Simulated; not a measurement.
# SrMnO3 (Pm-3m): seeking the equilibrium cell, part 3 of 4

Aim: the volume at which the pressure of SrMnO3 (Pm-3m) vanishes.

DFT r²SCAN, scalar-relativistic, plane waves, PAW. The steps go on from the part before.

### Step 6. Next volume, run 5

Contents of input.yaml:

```yaml
crystal:
  lattice:
    - [3.7977921194, 0.0, 0.0]
    - [0.0, 3.7977921194, 0.0]
    - [0.0, 0.0, 3.7977921194]
  atoms:
    - { symbol: Sr, position: [0.5, 0.5, 0.5] }
    - { symbol: Mn, position: [0.0, 0.0, 0.0], spin: 2.77 }
    - { symbol: O, position: [0.5, 0.0, 0.0] }
    - { symbol: O, position: [0.0, 0.5, 0.0] }
    - { symbol: O, position: [0.0, 0.0, 0.5] }
basis:
  ecutwfc: 500
  ecutrho_ratio: 4
kpoints:
  mp_grid: { grid: [8, 8, 8] }
hamiltonian:
  xc: r2scan
scf:
  occupations: { method: gaussian, width: 0.05 }
output:
  forces: true
  stress: true
  eigenvalues: true
  populations: true
magnetization:
  spin_polarized: true
```

Command:

```console
$ dft run input.yaml --threads 4 --pin off --max-ram 10240MiB --backend cpu --events-out ev --progress --plain --runs-dir out
```

The log of the run:

```text
Warning: RAYON_NUM_THREADS=4 ignored (pool sized by the plan → 4); use --threads N
Engine: dft, x86_64-unknown-linux-gnu
Pseudopotentials: kind: paw
Pseudopotential: Sr, paw, valence charge 10, recommended cutoff 500 eV (meta_gga), Sr.paw
Pseudopotential: Mn, paw, valence charge 15, recommended cutoff 500 eV (meta_gga), Mn.paw
Pseudopotential: O, paw, valence charge 6, recommended cutoff 500 eV (meta_gga), O.paw
Functional definition: r2SCAN
  parameter k0 = 0.174
  parameter k1 = 0.065
  parameter a1 = 4.9479
  exchange = r2scan_x(k0 = k0, k1 = k1, a1 = a1)
  correlation = r2scan_c
Crystal: 5 atoms, lattice volume = 54.776 Å³
Basis set: ecut = 500 eV, 1357 PW (Γ), exchange–correlation on 120×120×120 points (64 copies of the dense FFT grid, shifted against one another)
Bands: 28, of which v1, the nominal top of the filled ones, is band 22 counted from 1 (21 counted from 0)
Symmetry: 48 space group operations
Space group: Pm-3m (ITA 221), of the structure as read, at distance tolerance 3.8e-5 Å
Magnetic group: BNS 221.92 (UNI 1594), of the structure as read, at distance tolerance 3.8e-5 Å
k-points: 35 of 512
Non-local potential: Sr, projectors of the file, l = 0: 3, l = 1: 2, l = 2: 2
Non-local potential: Mn, projectors of the file, l = 0: 3, l = 1: 2, l = 2: 3, l = 3: 1
Non-local potential: O, projectors of the file, l = 0: 2, l = 1: 2, l = 2: 1
PAW form: soft (Blöchl's): semilocal exchange-correlation on the pseudo side does not see the compensation charge
PAW frozen core: Sr, regenerated for the run's functional (the file was generated under x = pbe(κ = 0.804, μ = 0.2195149727645171), c = pbe(β = 0.06672455060314922))
PAW frozen core: Mn, regenerated for the run's functional (the file was generated under x = pbe(κ = 0.804, μ = 0.2195149727645171), c = pbe(β = 0.06672455060314922))
PAW frozen core: O, regenerated for the run's functional (the file was generated under x = pbe(κ = 0.804, μ = 0.2195149727645171), c = pbe(β = 0.06672455060314922))
PAW one-centre angular grid: Sr, 302 points (default); XC on 160 Gauss nodes
PAW one-centre angular grid: Mn, 590 points (default); XC on 160 Gauss nodes
PAW one-centre angular grid: O, 302 points (default); XC on 160 Gauss nodes
Initial density: superposition of atomic densities (chi_scale 0.1, normalization cell, long waves kept (reshape's long-wave potential 0.00 eV rms))
Starting moments: Σ|m| = 2.77 μB on 1 of 5 sites
Initial wavefunctions: pseudopotential atomic-orbital guess
Functional: x = r2scan, c = r2scan; τ floored in thin density (d = 2e-4 eV/Å³)
iter 1 solved again at ethr=2.89e-3 eV; its pass at ethr=3.10e-3 eV (dr2=1.24e0 eV) is discarded
SCF iter   1: F=—  HF=-9169.474057 eV  |F-HF|=—  |Δ(HF+E_count)|=         —  Δρ=5.03e-2 (↑5.03e-2 ↓3.99e-2)  dr2=1.32e0  dr2_τ=5.68e-2  dr2_m=5.84e-1  M=3.000 μB ∫|m|=3.199 μB  β_m=1.00  ethr=2.89e-3  ⟨swp⟩=2.0  Hψ=12615  notcnv=0
Mixer restart at iter 1: flushing history
preconditioner: auto → Kerker (q_TF=auto, 2.620 Å⁻¹)  [metal: Δε(μ)=0.015 eV  Ē_g=13.517 eV  σ=0.050 eV  W_gap=0.16  n_scr=18 (ndim 8)  ℏωp=28.8 eV  f_vac=0.000  D(μ)=1.70/eV (n_scr^D=18)]
spin=Collinear: Kerker preconditioning applied to the charge; magnetization (m = ρ↑ − ρ↓) channel mixes plain (no charge-response kernel on spin).
SCF iter   2: F=—  HF=-9169.575601 eV  |F-HF|=—  |Δ(HF+E_count)|=   1.02e-1  Δρ=2.39e-2 (↑2.39e-2 ↓2.15e-2)  dr2=7.63e-1  dr2_τ=1.10e-2  dr2_m=7.94e-3  M=3.000 μB ∫|m|=3.205 μB  β_m=1.00  ethr=2.89e-3  ⟨swp⟩=2.0  Hψ=4326  notcnv=0  defer=133  κ⁻¹=1.0e0(r=1)
SCF iter   3: F=—  HF=-9169.718572 eV  |F-HF|=—  |Δ(HF+E_count)|=   1.43e-1  Δρ=1.57e-2 (↑1.54e-2 ↓1.57e-2)  dr2=4.06e-1  dr2_τ=5.66e-3  dr2_m=8.36e-4  M=3.020 μB ∫|m|=3.213 μB  β_m=1.00  ethr=1.77e-3  ⟨swp⟩=2.1  Hψ=2365  notcnv=0  defer=137  κ⁻¹=7.9e-2(r=2)
SCF iter   4: F=—  HF=-9169.921435 eV  |F-HF|=—  |Δ(HF+E_count)|=   2.03e-1  Δρ=5.56e-3 (↑5.56e-3 ↓4.59e-3)  dr2=4.51e-2  dr2_τ=6.86e-4  dr2_m=1.76e-3  M=3.065 μB ∫|m|=3.230 μB  β_m=1.00  ethr=9.45e-4  ⟨swp⟩=2.6  Hψ=3960  notcnv=0  defer=138  κ⁻¹=7.3e-3(r=3)
SCF iter   5: F=—  HF=-9169.916035 eV  |F-HF|=—  |Δ(HF+E_count)|=         —  Δρ=4.05e-3 (↑3.05e-3 ↓4.05e-3)  dr2=1.58e-2  dr2_τ=3.59e-4  dr2_m=1.13e-3  M=3.054 μB ∫|m|=3.213 μB  β_m=1.00  ethr=1.05e-4  ⟨swp⟩=2.0  Hψ=4140  notcnv=0  defer=135
Mixer restart at iter 5: flushing history
SCF iter   6: F=—  HF=-9169.920684 eV  |F-HF|=—  |Δ(HF+E_count)|=   4.65e-3  Δρ=2.62e-3 (↑2.48e-3 ↓2.62e-3)  dr2=9.97e-3  dr2_τ=1.81e-4  dr2_m=4.69e-5  M=3.052 μB ∫|m|=3.210 μB  β_m=1.00  ethr=3.67e-5  ⟨swp⟩=1.7  Hψ=2150  notcnv=0  defer=135  κ⁻¹=1.0e0(r=1)
SCF iter   7: F=—  HF=-9169.924906 eV  |F-HF|=—  |Δ(HF+E_count)|=   4.22e-3  Δρ=1.22e-3 (↑1.22e-3 ↓1.10e-3)  dr2=2.47e-3  dr2_τ=3.34e-5  dr2_m=8.46e-5  M=3.056 μB ∫|m|=3.211 μB  β_m=1.00  ethr=2.32e-5  ⟨swp⟩=2.0  Hψ=3702  notcnv=0  defer=135  κ⁻¹=7.1e-2(r=2)
[... 4 lines left out ...]
SCF iter  11: F=—  HF=-9169.924407 eV  |F-HF|=—  |Δ(HF+E_count)|=   6.37e-4  Δρ=3.01e-4 (↑3.01e-4 ↓2.26e-4)  dr2=1.08e-4  dr2_τ=1.74e-6  dr2_m=3.04e-6  M=3.062 μB ∫|m|=3.222 μB  β_m=1.00  ethr=2.78e-7  ⟨swp⟩=1.7  Hψ=2456  notcnv=0  defer=135  κ⁻¹=1.6e-3(r=3)
SCF iter  12: F=—  HF=-9169.925279 eV  |F-HF|=—  |Δ(HF+E_count)|=   8.72e-4  Δρ=1.82e-4 (↑1.82e-4 ↓1.38e-4)  dr2=6.05e-5  dr2_τ=5.62e-7  dr2_m=8.62e-7  M=3.059 μB ∫|m|=3.218 μB  β_m=1.00  ethr=2.50e-7  ⟨swp⟩=2.0  Hψ=3539  notcnv=0  defer=135  κ⁻¹=1.9e-4(r=4)
SCF iter  13: F=—  HF=-9169.925547 eV  |F-HF|=—  |Δ(HF+E_count)|=   2.68e-4  Δρ=8.83e-5 (↑8.83e-5 ↓6.72e-5)  dr2=1.79e-5  dr2_τ=1.37e-7  dr2_m=5.13e-7  M=3.057 μB ∫|m|=3.216 μB  β_m=1.00  ethr=1.41e-7  ⟨swp⟩=2.0  Hψ=3180  notcnv=0  defer=135  κ⁻¹=1.1e-4(r=5)
SCF iter  14: F=—  HF=-9169.925561 eV  |F-HF|=—  |Δ(HF+E_count)|=   1.46e-5  Δρ=7.06e-5 (↑7.06e-5 ↓5.92e-5)  dr2=6.35e-6  dr2_τ=6.82e-8  dr2_m=1.33e-7  M=3.056 μB ∫|m|=3.214 μB  β_m=1.00  ethr=4.16e-8  ⟨swp⟩=2.0  Hψ=3455  notcnv=0  defer=135  κ⁻¹=5.6e-5(r=6)
SCF iter  15: F=—  HF=-9169.925571 eV  |F-HF|=—  |Δ(HF+E_count)|=   9.48e-6  Δρ=4.87e-5 (↑4.87e-5 ↓2.94e-5)  dr2=2.05e-6  dr2_τ=3.00e-8  dr2_m=8.88e-8  M=3.056 μB ∫|m|=3.214 μB  β_m=1.00  ethr=1.48e-8  ⟨swp⟩=2.0  Hψ=2523  notcnv=0  defer=135  κ⁻¹=4.0e-5(r=7)
SCF iter  16: F=—  HF=-9169.925575 eV  |F-HF|=—  |Δ(HF+E_count)|=   3.84e-6  Δρ=1.24e-5 (↑6.82e-6 ↓1.24e-5)  dr2=1.73e-7  dr2_τ=4.30e-9  dr2_m=8.28e-9  M=3.057 μB ∫|m|=3.215 μB  β_m=1.00  ethr=4.77e-9  ⟨swp⟩=2.0  Hψ=3318  notcnv=0  defer=135  κ⁻¹=2.1e-5(r=8)
SCF iter  17: F=—  HF=-9169.925575 eV  |F-HF|=—  |Δ(HF+E_count)|=   1.00e-7  Δρ=8.94e-6 (↑8.94e-6 ↓4.77e-6)  dr2=5.65e-8  dr2_τ=7.76e-10  dr2_m=5.58e-9  M=3.057 μB ∫|m|=3.215 μB  β_m=1.00  ethr=4.03e-10  ⟨swp⟩=2.0  Hψ=3456  notcnv=0  defer=135  κ⁻¹=1.7e-5(r=8)
SCF iter  18: F=—  HF=-9169.925575 eV  |F-HF|=—  |Δ(HF+E_count)|=   2.33e-7  Δρ=3.40e-6 (↑3.33e-6 ↓3.40e-6)  dr2=6.06e-9  dr2_τ=3.60e-10  dr2_m=1.65e-10  M=3.057 μB ∫|m|=3.215 μB  β_m=1.00  ethr=1.31e-10  ⟨swp⟩=2.1  Hψ=2699  notcnv=0  defer=135  κ⁻¹=4.2e-5(r=8)
SCF iter  19: F=—  HF=-9169.925575 eV  |F-HF|=—  |Δ(HF+E_count)|=   2.97e-7  Δρ=3.08e-6 (↑3.08e-6 ↓2.54e-6)  dr2=6.06e-9  dr2_τ=1.74e-10  dr2_m=1.56e-10  M=3.057 μB ∫|m|=3.215 μB  β_m=1.00  ethr=1.41e-11  ⟨swp⟩=2.0  Hψ=3392  notcnv=0  defer=135  κ⁻¹=7.1e-6(r=8)
SCF iter  20: F=-9169.925575 eV  HF=-9169.925575 eV  |F-HF|=1.90e-8  |Δ(HF+E_count)|=   2.41e-7  Δρ=4.34e-6 (↑4.34e-6 ↓2.72e-6)  dr2=2.28e-8  dr2_τ=1.70e-10  dr2_m=1.31e-9  M=3.057 μB ∫|m|=3.215 μB  ethr=1.41e-11  ⟨swp⟩=8.6  Hψ=8178  notcnv=0
SCF 1 converged in 20 iterations: F = -9169.925575 eV  dr2 = 2.28e-8
this state was not tested for a lower state beside it, because the mixer in use, unlike msr1, does not test its closes by its own steps (another_mixer; see scf.mixing.algorithm and scf.lower_state_search)
SCF converged after 20 iterations
Magnetization: 3.0569 μB (23.0285 up, 19.9715 down)
Absolute magnetization: 3.2301 μB (∫|ρ↑−ρ↓|, with the PAW one-centre terms)
Spin contamination: 0.0401 ħ² per cell (⟨S²⟩ above its minimum at these occupations)
Per-site moments (μB) at R_I (Å): [(0.005271174448072518, 1.1077458814803853), (2.455747082115078, 0.78329462462625), (0.08121270942048575, 0.78329462462625), (0.08121270942048542, 0.78329462462625), (0.08121270942048556, 0.78329462462625)]
Free energy (F): -9169.925575 eV
Harris-Foulkes:  -9169.925575 eV  (|F-HF|=1.90e-8)
Internal energy: -9169.924502 eV  (E = F + TS)
E sigma→0 (E₀):  -9169.925038 eV
Entropy (-TS):   -0.001074 eV (-0.215 meV/atom)
Fermi energy:    10.662922 eV
--- Per-component energies (eV) ---
  E_band       = -334.566333
  E_kinetic    = 1078.767972
  E_local      = -3707.234882  (includes V_loc(G=0)·N_el)
  E_nonlocal   = 581.961059
  E_hartree    = 1393.429370
  E_xc         = -496.606727
  E_vxc        = -659.710710  (∫ρ·V_xc dr)
  E_paw        = -4500.245944  (= ΣΔE_a)
  E_vpaw       = -455.577604  (= ΣTr[D̂ρ^β])
  E_aug_tail   = 0.003214  (compensation charges beyond the density's cutoff)
  E_vtau       = 40.372125  (kinetic-family band-sum trace: ∫τ·v_τ [+ j·A + Jᵃ·Aᵃ] dr)
  E_ewald      = -3519.473661
  E_core_change = -0.524902  (= ΣΔE_core)
  E_smearing   = -0.001074  (= −TS)
  E_closure    = 0.000000  (closes the sum)
  Σ components = -9169.925575   (vs F -9169.925575, Δ=0.00e0)
--- Forces (eV/Å), atoms counted from 1 ---
  atom   1  Sr     0.00000000    -0.00000000    -0.00000000
  atom   2  Mn    -0.00000000     0.00000000     0.00000000
  atom   3  O      0.00000000    -0.00000000    -0.00000000
  atom   4  O      0.00000000     0.00000000     0.00000000
  atom   5  O      0.00000000    -0.00000000     0.00000000
  max |Σ_I F_I| component: 2.70e-29 eV/Å
--- Stress (GPa, compression-positive) ---
        0.723690       0.000000       0.000000
        0.000000       0.723690       0.000000
        0.000000       0.000000       0.723690
  P = ⅓ Tr σ = 0.7237 GPa (7.237 kbar)
--- Band table (eV; the first three rows and the last of 70) ---
  k-point 0 ↑: bands = ["-74.1452", "-41.5881", "-41.5881", "-41.5881", "-22.7156", "-8.6826", "-7.2408", "-7.2408", "-4.1302", "-4.1302", "-4.1302", "6.6177", "6.6177", "6.6177", "7.4852", "7.4852", "7.4852", "9.0343", "9.0343", "9.0343", "9.9637", "9.9637", "9.9637", "10.6449", "10.6449", "16.8832", "16.8832", "18.4836"]
[... 3 lines left out ...]
--- Löwdin populations: 5 sites ---
  site symbol       q [e]    m [muB]
     0     Sr      8.2643     0.0112
     1     Mn     13.5925     2.6656
     2      O      6.9357     0.1187
     3      O      6.9357     0.1187
     4      O      6.9357     0.1187
  spilling = 0.007817 (of n_electrons = 43.000000)
```

It took 12 s on 4 threads of Intel Xeon at 2.70GHz, shared host; peak memory 0.61 GiB.

Read off: volume 10.955 Å³/atom, pressure 0.72 GPa, metallic, moments in the atoms' spheres Mn 2.46; O 0.08 μB.

[end of part 3 of 4]
